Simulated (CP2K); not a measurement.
# CH3BFN (SMILES C=NBF): PM6

What is the vertical ionisation energy of CH3BFN at PM6? The job is set up through an ASE script.

Program for the calculation: CP2K 2026.2.

2 further runs of the same task are left out: 2 set aside as unsound or not needed.

## 1. The structure to begin with

CH3BFN has 7 atoms, charge 0, and is taken as a singlet. SMILES: `C=NBF`. Geometry: relaxed at GFN2-xTB. This is one conformer, not always the lowest.

Bond lengths: C1–N2 1.236 Å, N2–B3 1.352 Å, B3–F4 1.335 Å, C1–H5 1.090 Å, C1–H6 1.090 Å, B3–H7 1.172 Å. Angles: C1–N2–B3 176.6°, N2–B3–F4 119.7°, N2–C1–H5 121.7°, N2–C1–H6 121.6°, N2–B3–H7 121.0°, F4–B3–H7 119.3°, H5–C1–H6 116.7°.

## 2. Energy and gradient at PM6

molecule.xyz

```xyz
7

C     -0.834300     0.998700     0.070240
N     -0.041970     0.053820    -0.016830
B      0.822140    -0.985860    -0.032830
F      1.265480    -1.459630    -1.199990
H     -1.912580     0.842590     0.077400
H     -0.488630     2.029820     0.137950
H      1.189870    -1.479450     0.964070
```

job.py

```python
import numpy as np
from ase.io import read
from ase.calculators.cp2k import CP2K

atoms = read("molecule.xyz")
atoms.set_cell([11.2, 11.5, 10.2])
atoms.center()
inp = """
&FORCE_EVAL
  METHOD QS
  &DFT
    &QS
      METHOD PM6
      EPS_DEFAULT 1.0E-10
      &SE
        &COULOMB
          CUTOFF [angstrom] 50
          RC_RANGE [angstrom] 0
        &END COULOMB
        &EXCHANGE
          CUTOFF [angstrom] 50
          RC_RANGE [angstrom] 0
        &END EXCHANGE
      &END SE
    &END QS
    &POISSON
      PERIODIC NONE
      POISSON_SOLVER ANALYTIC
    &END POISSON
    &SCF
      SCF_GUESS ATOMIC
      EPS_SCF 1.0E-07
      MAX_SCF 30
      &OT
        MINIMIZER CG
        PRECONDITIONER FULL_ALL
      &END OT
      &OUTER_SCF
        EPS_SCF 1.0E-07
        MAX_SCF 8
      &END OUTER_SCF
    &END SCF
    &PRINT
      &MOMENTS
        PERIODIC F
        REFERENCE COM
        MAX_MOMENT 1
      &END MOMENTS
      &MO_CUBES
        NLUMO 5
        NHOMO -1
        WRITE_CUBE F
      &END MO_CUBES
      &HIRSHFELD OFF
      &END HIRSHFELD
    &END PRINT
  &END DFT
  &SUBSYS
  &END SUBSYS
&END FORCE_EVAL
"""
calc = CP2K(command="cp2k.psmp -s", label="run", inp=inp, basis_set=None, basis_set_file=None, potential_file=None, pseudo_potential=None, xc=None, cutoff=None, max_scf=None, charge=None, uks=False,
            force_eval_method=None, print_level="LOW", poisson_solver=None, stress_tensor=False)
atoms.calc = calc
e = atoms.get_potential_energy()
f = atoms.get_forces()
print(f"energy = {e:.6f} eV")
print("forces (eV/angstrom):")
for s, v in zip(atoms.get_chemical_symbols(), f):
    print(f"{s:2s} {v[0]:10.5f} {v[1]:10.5f} {v[2]:10.5f}")
```

The run is started by

```
OMP_NUM_THREADS=1 python job.py
```

What it wrote:

```text
energy = -870.385016 eV
forces (eV/angstrom):
C    -0.93987    1.12765    0.06244
N     0.76364   -0.89904   -0.27219
B     0.31262   -0.40316    0.44167
F     0.18703   -0.18263   -0.81290
H    -0.39205    0.20075    0.02815
H    -0.13100    0.42114    0.04003
H     0.19964   -0.26472    0.51280
```

run.out:

```text
CP2K| version string:                                       CP2K version 2026.2
 CP2K| Input file name                                                   run.inp

 GLOBAL| Basis set file name                                           BASIS_SET
 GLOBAL| Potential file name                                           POTENTIAL
 GLOBAL| Coordinate file name                                      __STD_INPUT__
 GLOBAL| Method name                                                        CP2K
 GLOBAL| Project name                                                        run
 GLOBAL| Run type                                                   ENERGY_FORCE
 GLOBAL| FFT library                                                       FFTW3
 GLOBAL| Diagonalization library                                       ScaLAPACK
 GLOBAL| Global print level                                                  LOW
 GLOBAL| Total number of message passing processes                             1
 GLOBAL| Number of threads for this process                                    1
 GLOBAL| CPU model name                                                  UNKNOWN

 GENERATE|  Preliminary Number of Bonds generated:                             0
 GENERATE|  Achieved consistency in connectivity generation.

 *** WARNING in qs_kind_types.F:2264 :: Information provided in the input ***
 *** file regarding BASIS for KIND <C> will be ignored!                   ***

 *** WARNING in qs_kind_types.F:2264 :: Information provided in the input ***
 *** file regarding BASIS for KIND <N> will be ignored!                   ***

 *** WARNING in qs_kind_types.F:2264 :: Information provided in the input ***
 *** file regarding BASIS for KIND <B> will be ignored!                   ***

 *** WARNING in qs_kind_types.F:2264 :: Information provided in the input ***
 *** file regarding BASIS for KIND <F> will be ignored!                   ***

 *** WARNING in qs_kind_types.F:2264 :: Information provided in the input ***
[... 66 lines left out ...]
  Step     Update method      Time    Convergence         Total energy    Change
[... 14 lines left out ...]
  Total energy [eV]:                                         -870.35669274482188
[... 2 lines left out ...]
  Heat of formation [kcal/mol]:                               -68.63202808444346
[... 1 line left out ...]
  outer SCF iter =    1 RMS gradient =   0.60E-02 energy =        -31.9850213180
[... 10 lines left out ...]
  Step     Update method      Time    Convergence         Total energy    Change
[... 7 lines left out ...]
  *** SCF run converged in     9 steps ***
[... 6 lines left out ...]
  Total energy [eV]:                                         -870.38501637993545
[... 2 lines left out ...]
  Heat of formation [kcal/mol]:                               -69.28518667850226
[... 1 line left out ...]
  outer SCF iter =    2 RMS gradient =   0.10E-06 energy =        -31.9860621925
  outer SCF loop converged in   2 iterations or   76 steps

 SE_DIPOLE| Dipole type                                             non-periodic
 SE_DIPOLE| Moment [a.u.]           0.70505771      -0.81618519      -0.56806958
 SE_DIPOLE| Moment [Debye]          1.79207776      -2.07453562      -1.44388872
 SE_DIPOLE| Derivative [a.u.]       0.00000000       0.00000000       0.00000000

 *** WARNING in qs_scf_post_se.F:140 :: Printing of MO cube files not ***
 *** implemented for Semi-Empirical method.                           ***

 ENERGY| Total FORCE_EVAL ( QS ) energy [hartree]            -31.986062192505344

 -------------------------------------------------------------------------------
 -                                                                             -
 -                                T I M I N G                                  -
 -                                                                             -
 -------------------------------------------------------------------------------
 SUBROUTINE                       CALLS  ASD         SELF TIME        TOTAL TIME
                                MAXIMUM       AVERAGE  MAXIMUM  AVERAGE  MAXIMUM
 CP2K                                 1  1.0    0.033    0.033    0.442    0.442
 qs_forces                            1  2.0    0.000    0.000    0.398    0.398
 qs_energies                          1  3.0    0.000    0.000    0.396    0.396
 scf_env_do_scf                       1  4.0    0.000    0.000    0.393    0.393
 scf_env_do_scf_inner_loop           76  5.0    0.003    0.003    0.384    0.384
 qs_scf_new_mos                      76  6.0    0.000    0.000    0.345    0.345
 qs_scf_loop_do_ot                   76  7.0    0.000    0.000    0.345    0.345
 ot_scf_mini                         76  8.0    0.000    0.000    0.322    0.322
 dbcsr_multiply_generic            1106 11.0    0.019    0.019    0.300    0.300
 ot_mini                             76  9.0    0.000    0.000    0.172    0.172
 qs_ot_get_derivative                39 10.0    0.000    0.000    0.143    0.143
 make_m2s                          2212 12.0    0.009    0.009    0.122    0.122
 qs_ot_get_p                         78  8.9    0.000    0.000    0.109    0.109
 multiply_cannon                   1106 12.0    0.052    0.052    0.085    0.085
 qs_ot_get_derivative_diag           29 11.0    0.000    0.000    0.081    0.081
 -------------------------------------------------------------------------------

 -------------------------------------------------------------------------------
```

Run time: 1.2 s. Hardware: 1 thread of Arm Neoverse V1, shared host.

## 3. The doublet cation, same level

molecule.xyz is that of step 2.

calc.py

```python
import numpy as np
from ase.io import read
from ase.calculators.cp2k import CP2K

atoms = read("molecule.xyz")
atoms.set_cell([11.2, 11.5, 10.2])
atoms.center()
inp = """
&FORCE_EVAL
    METHOD Quickstep
    &DFT
        CHARGE 1
        MULTIPLICITY 2
        SPIN_POLARIZED T
        &QS
            METHOD PM6
            EPS_DEFAULT 1.0E-10
            &SE
                &COULOMB
                    CUTOFF [angstrom] 50
                    RC_RANGE [angstrom] 0
                &END COULOMB
                &EXCHANGE
                    CUTOFF [angstrom] 50
                    RC_RANGE [angstrom] 0
                &END EXCHANGE
            &END SE
        &END QS
        ! cluster boundary conditions
        &POISSON
            PERIODIC NONE
            POISSON_SOLVER ANALYTIC
        &END POISSON
        &SCF
            SCF_GUESS ATOMIC
            EPS_SCF 1.0E-07
            MAX_SCF 100
            ADDED_MOS 4
            &DIAGONALIZATION
                ALGORITHM STANDARD
            &END DIAGONALIZATION
            &MIXING
                METHOD DIRECT_P_MIXING
                ALPHA 0.4
            &END MIXING
        &END SCF
        ! extra output
        &PRINT
            &MOMENTS
                PERIODIC F
                REFERENCE COM
                MAX_MOMENT 1
            &END MOMENTS
            &MO ON
                ENERGIES T
                OCCUPATION_NUMBERS T
                NDIGITS 6
                &EACH
                    QS_SCF 0
                &END EACH
                ADD_LAST NUMERIC
            &END MO
            &HIRSHFELD OFF
            &END HIRSHFELD
        &END PRINT
    &END DFT
    ! atoms, cell and kinds
    &SUBSYS
    &END SUBSYS
&END FORCE_EVAL
"""
calc = CP2K(command="cp2k.psmp -s", label="job", inp=inp, basis_set=None, basis_set_file=None, potential_file=None, pseudo_potential=None, xc=None, cutoff=None, max_scf=None, charge=None, uks=False,
            force_eval_method=None, print_level="LOW", poisson_solver=None, stress_tensor=False)
atoms.calc = calc
print("E / eV:", round(atoms.get_potential_energy(), 6))
forces = atoms.get_forces()
print(np.array2string(forces, precision=5, suppress_small=True))
print("largest force / (eV/A): %.4f" % np.linalg.norm(forces, axis=1).max())
```

The run is started by

```
OMP_NUM_THREADS=1 python calc.py
```

What it wrote:

```text
E / eV: -860.893658
[[ 0.66075 -0.78069 -0.1135 ]
 [-3.584    4.31841 -0.17907]
 [ 4.40596 -5.24502 -1.06114]
 [-0.45011  0.51676  0.48061]
 [-1.16326  0.23449  0.04946]
 [-0.02675  1.1844   0.09723]
 [ 0.15742 -0.22834  0.72641]]
largest force / (eV/A): 6.9317
```

job.out:

```text
CP2K| version string:                                       CP2K version 2026.2
 CP2K| Input file name                                                   job.inp

 GLOBAL| Basis set file name                                           BASIS_SET
 GLOBAL| Potential file name                                           POTENTIAL
 GLOBAL| Coordinate file name                                      __STD_INPUT__
 GLOBAL| Method name                                                        CP2K
 GLOBAL| Project name                                                        job
 GLOBAL| Run type                                                   ENERGY_FORCE
 GLOBAL| FFT library                                                       FFTW3
 GLOBAL| Diagonalization library                                       ScaLAPACK
 GLOBAL| Global print level                                                  LOW
 GLOBAL| Total number of message passing processes                             1
 GLOBAL| Number of threads for this process                                    1
 GLOBAL| CPU model name                                                  UNKNOWN

 GENERATE|  Preliminary Number of Bonds generated:                             0
 GENERATE|  Achieved consistency in connectivity generation.

 *** WARNING in qs_kind_types.F:2264 :: Information provided in the input ***
 *** file regarding BASIS for KIND <C> will be ignored!                   ***

 *** WARNING in qs_kind_types.F:2264 :: Information provided in the input ***
 *** file regarding BASIS for KIND <N> will be ignored!                   ***

 *** WARNING in qs_kind_types.F:2264 :: Information provided in the input ***
 *** file regarding BASIS for KIND <B> will be ignored!                   ***

 *** WARNING in qs_kind_types.F:2264 :: Information provided in the input ***
 *** file regarding BASIS for KIND <F> will be ignored!                   ***

 *** WARNING in qs_kind_types.F:2264 :: Information provided in the input ***
[... 63 lines left out ...]
  Step     Update method      Time    Convergence         Total energy    Change
[... 37 lines left out ...]
  *** SCF run converged in    35 steps ***
[... 6 lines left out ...]
  Total energy [eV]:                                         -860.89365799754171
[... 2 lines left out ...]
  Heat of formation [kcal/mol]:                               149.59075462988309
[... 25 lines left out ...]
 SE_DIPOLE| Dipole type                                             non-periodic
 SE_DIPOLE| Moment [a.u.]           1.42232998      -1.64969196      -1.14835147
 SE_DIPOLE| Moment [Debye]          3.61520186      -4.19309833      -2.91881801
 SE_DIPOLE| Derivative [a.u.]       0.00000000       0.00000000       0.00000000

 ENERGY| Total FORCE_EVAL ( QS ) energy [hartree]            -31.637261174797629

 -------------------------------------------------------------------------------
 -                                                                             -
 -                                T I M I N G                                  -
 -                                                                             -
 -------------------------------------------------------------------------------
 SUBROUTINE                       CALLS  ASD         SELF TIME        TOTAL TIME
                                MAXIMUM       AVERAGE  MAXIMUM  AVERAGE  MAXIMUM
 CP2K                                 1  1.0    0.035    0.035    0.126    0.126
 qs_forces                            1  2.0    0.000    0.000    0.080    0.080
 qs_energies                          1  3.0    0.000    0.000    0.078    0.078
 scf_env_do_scf                       1  4.0    0.000    0.000    0.076    0.076
 scf_env_do_scf_inner_loop           35  5.0    0.001    0.001    0.076    0.076
 qs_scf_new_mos                      35  6.0    0.000    0.000    0.056    0.056
 calculate_dm_sparse                 70  7.0    0.000    0.000    0.036    0.036
 cp_dbcsr_plus_fm_fm_t               70  8.0    0.001    0.001    0.036    0.036
 dbcsr_multiply_generic              70  9.0    0.002    0.002    0.027    0.027
 qs_ks_update_qs_env                 35  6.0    0.000    0.000    0.016    0.016
 rebuild_ks_matrix                   36  6.9    0.000    0.000    0.016    0.016
 build_se_fock_matrix                36  7.9    0.000    0.000    0.016    0.016
 make_m2s                           140 10.0    0.001    0.001    0.014    0.014
 build_fock_matrix_coulomb           36  8.9    0.002    0.002    0.013    0.013
 dbcsr_finalize                    1241 11.2    0.003    0.003    0.010    0.010
 -------------------------------------------------------------------------------

 -------------------------------------------------------------------------------
```

Run time: 0.89 s. Hardware: 1 thread of Arm Neoverse V1, shared host.

## 4. Outcome

Level: PM6.

```
                                          quantity           value
                      singlet CH3BFN: total energy    -31.98606 Eh
                     singlet CH3BFN: dipole moment          3.10 D
                 singlet CH3BFN: heat of formation  -69.3 kcal/mol
                      doublet cation: total energy    -31.63726 Eh
doublet cation: HOMO energy (highest over α and β)       -17.69 eV
 doublet cation: LUMO energy (lowest over α and β)        -9.02 eV
                 doublet cation: heat of formation  149.6 kcal/mol
vertical ionisation energy (to the doublet cation)        9.491 eV
```

The vertical ionisation energy comes to 9.49 eV (219 kcal/mol).
